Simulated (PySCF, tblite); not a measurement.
# C2H11B3SSi: geometry, infrared bands and NMR shifts

Wanted: the infrared bands and NMR shifts of C2H11B3SSi (`BSBCBC[SiH3]`), by calculation.

Computed with tblite 0.8.0 and PySCF 2.14.0, with density-fitted response routines of our own, on a single molecule in the gas phase. Atoms count from 0, in the outputs and in this text.

## (1) The molecule as given

18 atoms, charge 0, multiplicity 1; geometry from: force field or distance geometry start.

Bonds of the start (Å): B0–S1 1.87, S1–B2 1.90, B2–C3 1.60, C3–B4 1.61, B4–C5 1.60, C5–Si6 1.88, B0–H7 1.19, B0–H8 1.19, B2–H9 1.20, C3–H10 1.11, C3–H11 1.10, B4–H12 1.19, C5–H13 1.12, C5–H14 1.11, Si6–H15 1.48, Si6–H16 1.48, Si6–H17 1.48.

## (2) Optimising the geometry with GFN2-xTB

Job settings and geometry (Å):

```
{"job": {"kind": "relax", "xc": "GFN2-xTB", "basis": "xTB"}, "charge": 0, "multiplicity": 1}
B     -2.922800     1.727800    -0.183300
S     -2.912200     0.320500     1.052400
B     -1.975800    -1.147600     0.286500
C     -0.702700    -0.722900    -0.576700
B      0.652600    -1.136400     0.179900
C      1.949200    -0.811200    -0.699800
Si     2.577900     0.929600    -0.383100
H     -3.954100     2.227500    -0.511700
H     -1.945300     1.928900    -0.822900
H     -2.685100    -1.959500    -0.235300
H     -0.674900    -1.271000    -1.541800
H     -0.640500     0.373300    -0.696400
H      0.673400    -2.190300     0.732600
H      2.748500    -1.577800    -0.530900
H      1.667000    -0.914200    -1.770600
H      3.596200     0.937500     0.695300
H      3.109000     1.550000    -1.612300
H      1.431000     1.742100     0.076600
```

The run is started by

```bash
$ OMP_NUM_THREADS=1 python probes_run.py task.json out
```

One launch serves the whole session: the jobs run in the order shown.

Output:

```text
step      E/eV     max force
  0    -504.04617    3.050
  1    -504.39642    2.413
  2    -504.94996    1.138
  3    -505.04823    0.647
  4    -505.13350    0.621
  5    -505.18141    0.642
  6    -505.24777    0.637
  7    -505.28067    0.445
  8    -505.31000    0.395
  9    -505.33697    0.461
 10    -505.36535    0.617
 11    -505.39183    0.513
 12    -505.41319    0.353
 13    -505.43052    0.351
 14    -505.45006    0.493
 15    -505.47150    0.528
 16    -505.49062    0.381
 17    -505.50716    0.317
 18    -505.52115    0.290
 19    -505.53565    0.354
 20    -505.55078    0.326
 21    -505.56343    0.254
 22    -505.57204    0.209
 23    -505.57812    0.164
 24    -505.58370    0.212
 25    -505.58909    0.177
 26    -505.59339    0.212
 27    -505.59621    0.089
 28    -505.59755    0.076
 29    -505.59820    0.071
 30    -505.59949    0.095
 31    -505.60055    0.105
 32    -505.60167    0.104
 33    -505.60273    0.114
 34    -505.60418    0.123
 35    -505.60630    0.156
 36    -505.60921    0.168
 37    -505.61228    0.165
 38    -505.61490    0.117
 39    -505.61714    0.126
 40    -505.61953    0.134
 41    -505.62242    0.154
 42    -505.62537    0.133
 43    -505.62794    0.107
 44    -505.63035    0.114
 45    -505.63289    0.131
 46    -505.63591    0.166
 47    -505.63908    0.174
 48    -505.64158    0.133
 49    -505.64283    0.096
 50    -505.64399    0.089
 51    -505.64491    0.064
 52    -505.64640    0.095
 53    -505.64730    0.077
 54    -505.64802    0.054
 55    -505.64848    0.057
 56    -505.64915    0.096
 57    -505.65029    0.144
 58    -505.65213    0.158
 59    -505.65435    0.111
 60    -505.65639    0.110
 61    -505.65815    0.090
 62    -505.65988    0.111
 63    -505.66164    0.107
 64    -505.66328    0.098
 65    -505.66470    0.105
 66    -505.66612    0.125
 67    -505.66756    0.114
 68    -505.66889    0.085
 69    -505.66982    0.057
 70    -505.67056    0.062
 71    -505.67153    0.078
 72    -505.67281    0.090
 73    -505.67376    0.071
 74    -505.67450    0.070
 75    -505.67520    0.063
 76    -505.67620    0.082
 77    -505.67757    0.099
 78    -505.67924    0.094
 79    -505.68066    0.087
 80    -505.68151    0.184
 81    -505.68279    0.112
 82    -505.68435    0.069
 83    -505.68579    0.108
 84    -505.68706    0.110
 85    -505.68809    0.086
 86    -505.68903    0.059
 87    -505.69001    0.064
 88    -505.69120    0.098
 89    -505.69246    0.088
 90    -505.69363    0.080
 91    -505.69478    0.079
 92    -505.69614    0.097
 93    -505.69796    0.154
 94    -505.70003    0.152
 95    -505.70176    0.115
 96    -505.70322    0.086
 97    -505.70421    0.081
 98    -505.70580    0.094
 99    -505.70777    0.126
100    -505.70988    0.117
101    -505.71166    0.096
102    -505.71339    0.112
103    -505.71563    0.109
104    -505.71845    0.146
105    -505.71963    0.184
106    -505.72246    0.133
107    -505.72458    0.098
108    -505.72701    0.076
109    -505.73222    0.173
110    -505.73665    0.182
111    -505.73968    0.194
112    -505.74192    0.146
113    -505.74379    0.097
114    -505.74562    0.082
115    -505.74724    0.110
116    -505.74897    0.111
117    -505.74997    0.078
118    -505.75099    0.074
119    -505.75183    0.056
120    -505.75249    0.054
121    -505.75300    0.054
122    -505.75352    0.050
123    -505.75402    0.047
124    -505.75443    0.041
125    -505.75471    0.040
126    -505.75496    0.036
127    -505.75527    0.036
128    -505.75567    0.045
129    -505.75618    0.051
130    -505.75675    0.053
131    -505.75727    0.047
132    -505.75766    0.042
133    -505.75797    0.038
134    -505.75825    0.036
135    -505.75857    0.040
136    -505.75896    0.043
137    -505.75945    0.050
138    -505.76008    0.067
139    -505.76095    0.073
140    -505.76231    0.088
141    -505.76462    0.117
142    -505.76818    0.147
143    -505.77276    0.155
144    -505.77447    0.402
145    -505.77903    0.223
146    -505.78284    0.169
147    -505.78546    0.240
148    -505.78958    0.097
149    -505.79390    0.102
150    -505.79733    0.085
151    -505.79843    0.115
152    -505.79938    0.132
153    -505.79987    0.062
154    -505.80061    0.048
155    -505.80105    0.075
156    -505.80155    0.058
157    -505.80221    0.047
158    -505.80251    0.043
159    -505.80282    0.034
160    -505.80302    0.035
161    -505.80330    0.034
162    -505.80356    0.033
163    -505.80379    0.032
164    -505.80399    0.026
165    -505.80417    0.028
166    -505.80435    0.031
167    -505.80450    0.023
168    -505.80464    0.022
169    -505.80475    0.022
170    -505.80484    0.019
171    -505.80493    0.024
172    -505.80505    0.030
173    -505.80524    0.053
174    -505.80556    0.077
175    -505.80609    0.090
176    -505.80677    0.074
177    -505.80735    0.048
178    -505.80771    0.042
179    -505.80798    0.041
180    -505.80838    0.057
181    -505.80908    0.081
182    -505.81013    0.104
183    -505.81138    0.102
184    -505.81259    0.101
185    -505.81364    0.075
186    -505.81423    0.080
187    -505.81495    0.065
188    -505.81554    0.073
189    -505.81620    0.066
190    -505.81674    0.055
191    -505.81724    0.042
192    -505.81748    0.037
193    -505.81767    0.031
194    -505.81779    0.020
195    -505.81791    0.025
196    -505.81797    0.017
197    -505.81804    0.020
198    -505.81808    0.017
199    -505.81809    0.012
200    -505.81811    0.008
```

The steps of the relaxation: (not every step is listed)

| step | energy from step 0 (eV) | largest force (eV/Å) |
| --- | --- | --- |
| 0 | 0.0000 | 3.0505 |
| 1 | -0.3502 | 2.4130 |
| 2 | -0.9038 | 1.1383 |
| 3 | -1.0021 | 0.6466 |
| 4 | -1.0873 | 0.6205 |
| 5 | -1.1352 | 0.6422 |
| 6 | -1.2016 | 0.6370 |
| 7 | -1.2345 | 0.4450 |
| 8 | -1.2638 | 0.3946 |
| 26 | -1.5472 | 0.2122 |
| 44 | -1.5842 | 0.1140 |
| 62 | -1.6137 | 0.1111 |
| 80 | -1.6353 | 0.1842 |
| 98 | -1.6596 | 0.0936 |
| 116 | -1.7028 | 0.1105 |
| 134 | -1.7121 | 0.0358 |
| 152 | -1.7532 | 0.1318 |
| 170 | -1.7587 | 0.0193 |
| 188 | -1.7694 | 0.0732 |
| 195 | -1.7717 | 0.0254 |
| 196 | -1.7718 | 0.0171 |
| 197 | -1.7719 | 0.0197 |
| 198 | -1.7719 | 0.0166 |
| 199 | -1.7719 | 0.0116 |
| 200 | -1.7719 | 0.0083 |

Distances of close pairs at the start and the end, largest changes first:

| bond | before (Å) | after (Å) | change (Å) |
| --- | --- | --- | --- |
| B0–S1 | 1.873 | 1.769 | -0.104 |
| S1–B2 | 1.902 | 1.803 | -0.099 |
| B4–C5 | 1.600 | 1.552 | -0.048 |
| C5–Si6 | 1.878 | 1.917 | +0.039 |
| B2–C3 | 1.596 | 1.563 | -0.033 |
| C5–H13 | 1.120 | 1.091 | -0.030 |
| B2–H9 | 1.198 | 1.171 | -0.027 |
| B0–H7 | 1.192 | 1.168 | -0.024 |

The end geometry stands in the next job.

## (3) Vibrational analysis with GFN2-xTB

Job settings and geometry (Å):

```
{"job": {"kind": "ir", "xc": "GFN2-xTB", "basis": "xTB"}, "charge": 0, "multiplicity": 1}
B     -1.816012     1.825679    -0.431746
S     -2.213244     0.688164     0.863366
B     -1.754432    -0.982934     0.364531
C     -0.946414    -1.358597    -0.919716
B      0.585465    -1.444851    -0.514099
C      1.628013    -0.429623    -1.053389
Si     1.820802     1.023728     0.181130
H     -1.964596     2.959526    -0.195299
H     -1.502615     1.470267    -1.498235
H     -2.052840    -1.801060     1.146743
H     -1.249571    -2.356848    -1.241063
H     -1.096583    -0.672669    -1.751891
H      0.922119    -2.282119     0.236382
H      2.618986    -0.872144    -1.160612
H      1.362416     0.014199    -2.013458
H      2.000471     0.533599     1.548959
H      3.004912     1.791920    -0.219864
H      0.644364     1.900082     0.117085
```

Output:

```text
mode    cm-1     km/mol
  1      40.2      0.27
  2      46.7      0.82
  3      66.4      1.12
  4     112.1      3.52
  5     144.1      0.39
  6     195.3      0.57
  7     243.6      0.39
  8     252.1      1.50
  9     325.2      0.53
 10     331.6      0.82
 11     350.2      0.74
 12     512.9     59.35
 13     532.5     49.36
 14     642.7     14.15
 15     660.0     18.74
 16     675.3     36.06
 17     739.3     59.45
 18     769.1     16.91
 19     782.0    110.93
 20     785.3    108.06
 21     787.5    319.60
 22     798.2     50.49
 23     807.9    272.23
 24     809.2     92.65
 25     817.8      6.11
 26     920.7     81.43
 27     951.3     20.91
 28     993.9    151.30
 29    1005.9    181.34
 30    1060.4     21.00
 31    1092.4    137.96
 32    1105.1     45.35
 33    1150.8    156.14
 34    1177.1    114.54
 35    1187.1    261.08
 36    1464.0      0.03
 37    1472.3      0.84
 38    2214.7    431.50
 39    2239.0    328.09
 40    2267.3    242.79
 41    2613.0    129.36
 42    2646.7    139.22
 43    2651.0     53.03
 44    2690.9     87.16
 45    2968.5     18.99
 46    2972.9     43.78
 47    2980.3     21.96
 48    3003.5     35.40
```

Which atoms move in the most intense modes:

| cm⁻¹ | km/mol | atoms |
| --- | --- | --- |
| 788 | 319.6 | H17 26 %, H15 26 %, H16 19 % |
| 808 | 272.2 | H17 39 %, H16 34 % |
| 1006 | 181.3 | C3 33 %, B2 26 %, H10 11 % |
| 1151 | 156.1 | H11 33 %, H9 14 %, B4 12 %, H14 11 % |
| 1187 | 261.1 | B4 38 %, H11 21 %, H12 20 % |
| 2215 | 431.5 | H17 96 % |
| 2239 | 328.1 | H16 96 % |
| 2267 | 242.8 | H15 96 % |

## (4) Nuclear shieldings: PBE0/pcSseg-1

The job, as its differences from that of step 3:

```diff
@@ -1,2 +1,2 @@
-{"job": {"kind": "ir", "xc": "GFN2-xTB", "basis": "xTB"}, "charge": 0, "multiplicity": 1}
+{"job": {"kind": "nmr", "xc": "PBE0", "basis": "pcSseg-1"}, "charge": 0, "multiplicity": 1}
 B     -1.816012     1.825679    -0.431746
```

Level: GIAO PBE0/pcSseg-1 NMR shielding, non-relativistic, gas phase.

Output:

```text
coarse grid: 15504 points
cycle   1  E = -844.4741168937  dE =  3.589e-01  |g| = 4.327e-01  |ddm| = 3.678e+00
cycle   2  E = -844.4656448940  dE =  8.472e-03  |g| = 4.695e-01  |ddm| = 7.917e-01
cycle   3  E = -844.5243591028  dE = -5.871e-02  |g| = 4.248e-02  |ddm| = 4.467e-01
cycle   4  E = -844.5248554398  dE = -4.963e-04  |g| = 1.826e-02  |ddm| = 8.027e-02
cycle   5  E = -844.5249496153  dE = -9.418e-05  |g| = 3.459e-03  |ddm| = 2.669e-02
cycle   6  E = -844.5249525123  dE = -2.897e-06  |g| = 9.513e-04  |ddm| = 4.764e-03
final grid: 138808 points
cycle   7  E = -844.5617407365  dE = -4.609e-05  |g| = 8.268e-03  |ddm| = 3.515e-02
cycle   8  E = -844.5617312760  dE =  9.461e-06  |g| = 1.011e-02  |ddm| = 1.722e-02
cycle   9  E = -844.5617589911  dE = -2.772e-05  |g| = 4.535e-04  |ddm| = 1.037e-02
cycle  10  E = -844.5617590558  dE = -6.467e-08  |g| = 1.141e-04  |ddm| = 8.797e-04
cycle  11  E = -844.5617590593  dE = -3.480e-09  |g| = 4.479e-05  |ddm| = 2.012e-04
cycle  12  E = -844.5617590598  dE = -4.845e-10  |g| = 1.223e-05  |ddm| = 5.544e-05
converged SCF energy = -844.5617590598

GIAO shielding tensors (ppm)
atom      isotropic    diamagn.    paramagn.     s11        s22        s33       span
  0 B       31.427     197.219    -165.791    -30.463    -12.341    137.086    167.549
  1 S      332.629    1060.120    -727.491     54.528    168.736    774.623    720.096
  2 B       27.961     194.616    -166.656    -38.230      3.073    119.038    157.268
  3 C      136.912     257.001    -120.089     66.150    153.278    191.308    125.158
  4 B       21.522     192.812    -171.291    -50.181    -12.199    126.945    177.126
  5 C      163.761     258.024     -94.263    133.311    172.418    185.553     52.242
  6 Si     418.351     880.922    -462.571    376.495    429.913    448.645     72.150
  7 H       24.273      30.273      -6.000     19.422     26.391     27.006      7.584
  8 H       23.770      32.559      -8.789     17.255     26.058     27.999     10.744
  9 H       24.093      30.009      -5.915     20.622     24.892     26.766      6.143
 10 H       28.769      29.584      -0.815     25.180     27.671     33.456      8.276
 11 H       27.994      34.063      -6.070     26.957     27.186     29.838      2.882
 12 H       24.378      31.266      -6.888     19.154     26.956     27.026      7.872
 13 H       29.993      30.139      -0.146     26.460     27.023     36.497     10.038
 14 H       29.990      32.949      -2.959     26.864     28.739     34.366      7.502
 15 H       28.102      30.205      -2.104     25.574     25.922     32.810      7.236
 16 H       27.578      29.216      -1.638     24.117     25.247     33.369      9.252
 17 H       28.709      32.583      -3.873     24.157     28.192     33.779      9.622
```

Wall time 48 s (1 thread of Arm Neoverse N1, shared host); peak memory 0.89 GiB.

Shifts follow as δ = σ(reference) − σ, with reference shieldings (ppm) from runs at the same level and on the same kind of geometry: 1H TMS 31.72, 13C TMS 186.9, 29Si TMS 349.2, 11B BF3·OEt2 100.1, 33S CS2 504. The references are single molecules in the gas phase. Atoms listed in one row are averaged.

| atoms | environment | σ (ppm) | δ (ppm) | δ scaled to CDCl3 |
| --- | --- | --- | --- | --- |
| C3 | sp3 CH2 bonded to 2 B | 136.9 | 50.0 | 46.9 |
| C5 | sp3 CH2 bonded to B and Si | 163.8 | 23.2 | 20.7 |
| H7, H8 | hydrogen on a boron bonded to S | 24.02 | 7.70 | – |
| H9 | hydrogen on a boron bonded to C, S | 24.09 | 7.62 | – |
| H12 | hydrogen on a boron bonded to 2 C | 24.38 | 7.34 | – |
| H15, H16, H17 | hydrogen on a silicon bonded to C | 28.13 | 3.59 | – |
| H10, H11 | hydrogen on an sp3 CH2 bonded to 2 B | 28.38 | 3.34 | 3.25 |
| H13, H14 | hydrogen on an sp3 CH2 bonded to B and Si | 29.99 | 1.73 | 1.73 |
| B4 | boron bonded to 2 C, H | 21.5 | 78.5 | – |
| B2 | boron bonded to C, S, H | 28.0 | 72.1 | – |
| B0 | boron bonded to S, 2 H | 31.4 | 68.6 | – |
| S1 | sulfur bonded to 2 B | 333 | 171 | – |
| Si6 | silicon bonded to C, 3 H | 418.4 | -69.2 | – |

The scaled column applies a straight-line fit of computed shieldings to shifts measured in CDCl3, with any fitted terms for Cl, Br or S neighbours (root-mean-square error 0.16 ppm for H, 1.9 ppm for C).

Charges from the same density, by scheme (e):

| atoms | Mulliken | IAO | Hirshfeld | ESP fit |
| --- | --- | --- | --- | --- |
| B0 | -0.01 | -0.15 | 0.09 | 0.36 |
| S1 | -0.23 | 0.11 | -0.03 | -0.34 |
| B2 | 0.17 | 0.02 | 0.13 | 0.46 |
| C3 | -0.59 | -0.54 | -0.21 | -0.80 |
| B4 | 0.26 | 0.18 | 0.16 | 0.51 |
| C5 | -0.72 | -0.66 | -0.22 | -0.61 |
| Si6 | 0.48 | 0.64 | 0.33 | 0.49 |

Mayer bond orders: B0–S1 1.21, S1–B2 1.14, B2–C3 1.04, C3–B4 0.99, B4–C5 1.06, C5–Si6 0.88.

## (5) Outcome

```
                                                              quantity                                   value
                             strongest single infrared mode (GFN2-xTB)                   2215 cm⁻¹, 432 km/mol
                                          zero-point energy (GFN2-xTB)                           78.7 kcal/mol
                                13C shifts against TMS (PBE0/pcSseg-1)                          50.0, 23.2 ppm
1H shifts against TMS (PBE0/pcSseg-1, means over atoms taken as alike)  7.70, 7.62, 7.34, 3.59, 3.34, 1.73 ppm
                           11B shifts against BF3·OEt2 (PBE0/pcSseg-1)                    78.5, 72.1, 68.6 ppm
                                33S shifts against CS2 (PBE0/pcSseg-1)                                 171 ppm
                               29Si shifts against TMS (PBE0/pcSseg-1)                               -69.2 ppm
```

In words: Relaxing lowered the energy by 1.772 eV in 200 steps; the close pair that moved most is B0–S1, from 1.873 to 1.769 Å. All 48 modes are real, so the xTB geometry is a minimum. The strongest single mode, at 2215 cm⁻¹, moves mainly H17. Unscaled tight-binding wavenumbers are off by several per cent, some by more. Its intensities can rank the bands wrongly. At PBE0/pcSseg-1: Shielding is most anisotropic at S1 (span 720 ppm, paramagnetic term -727 ppm).
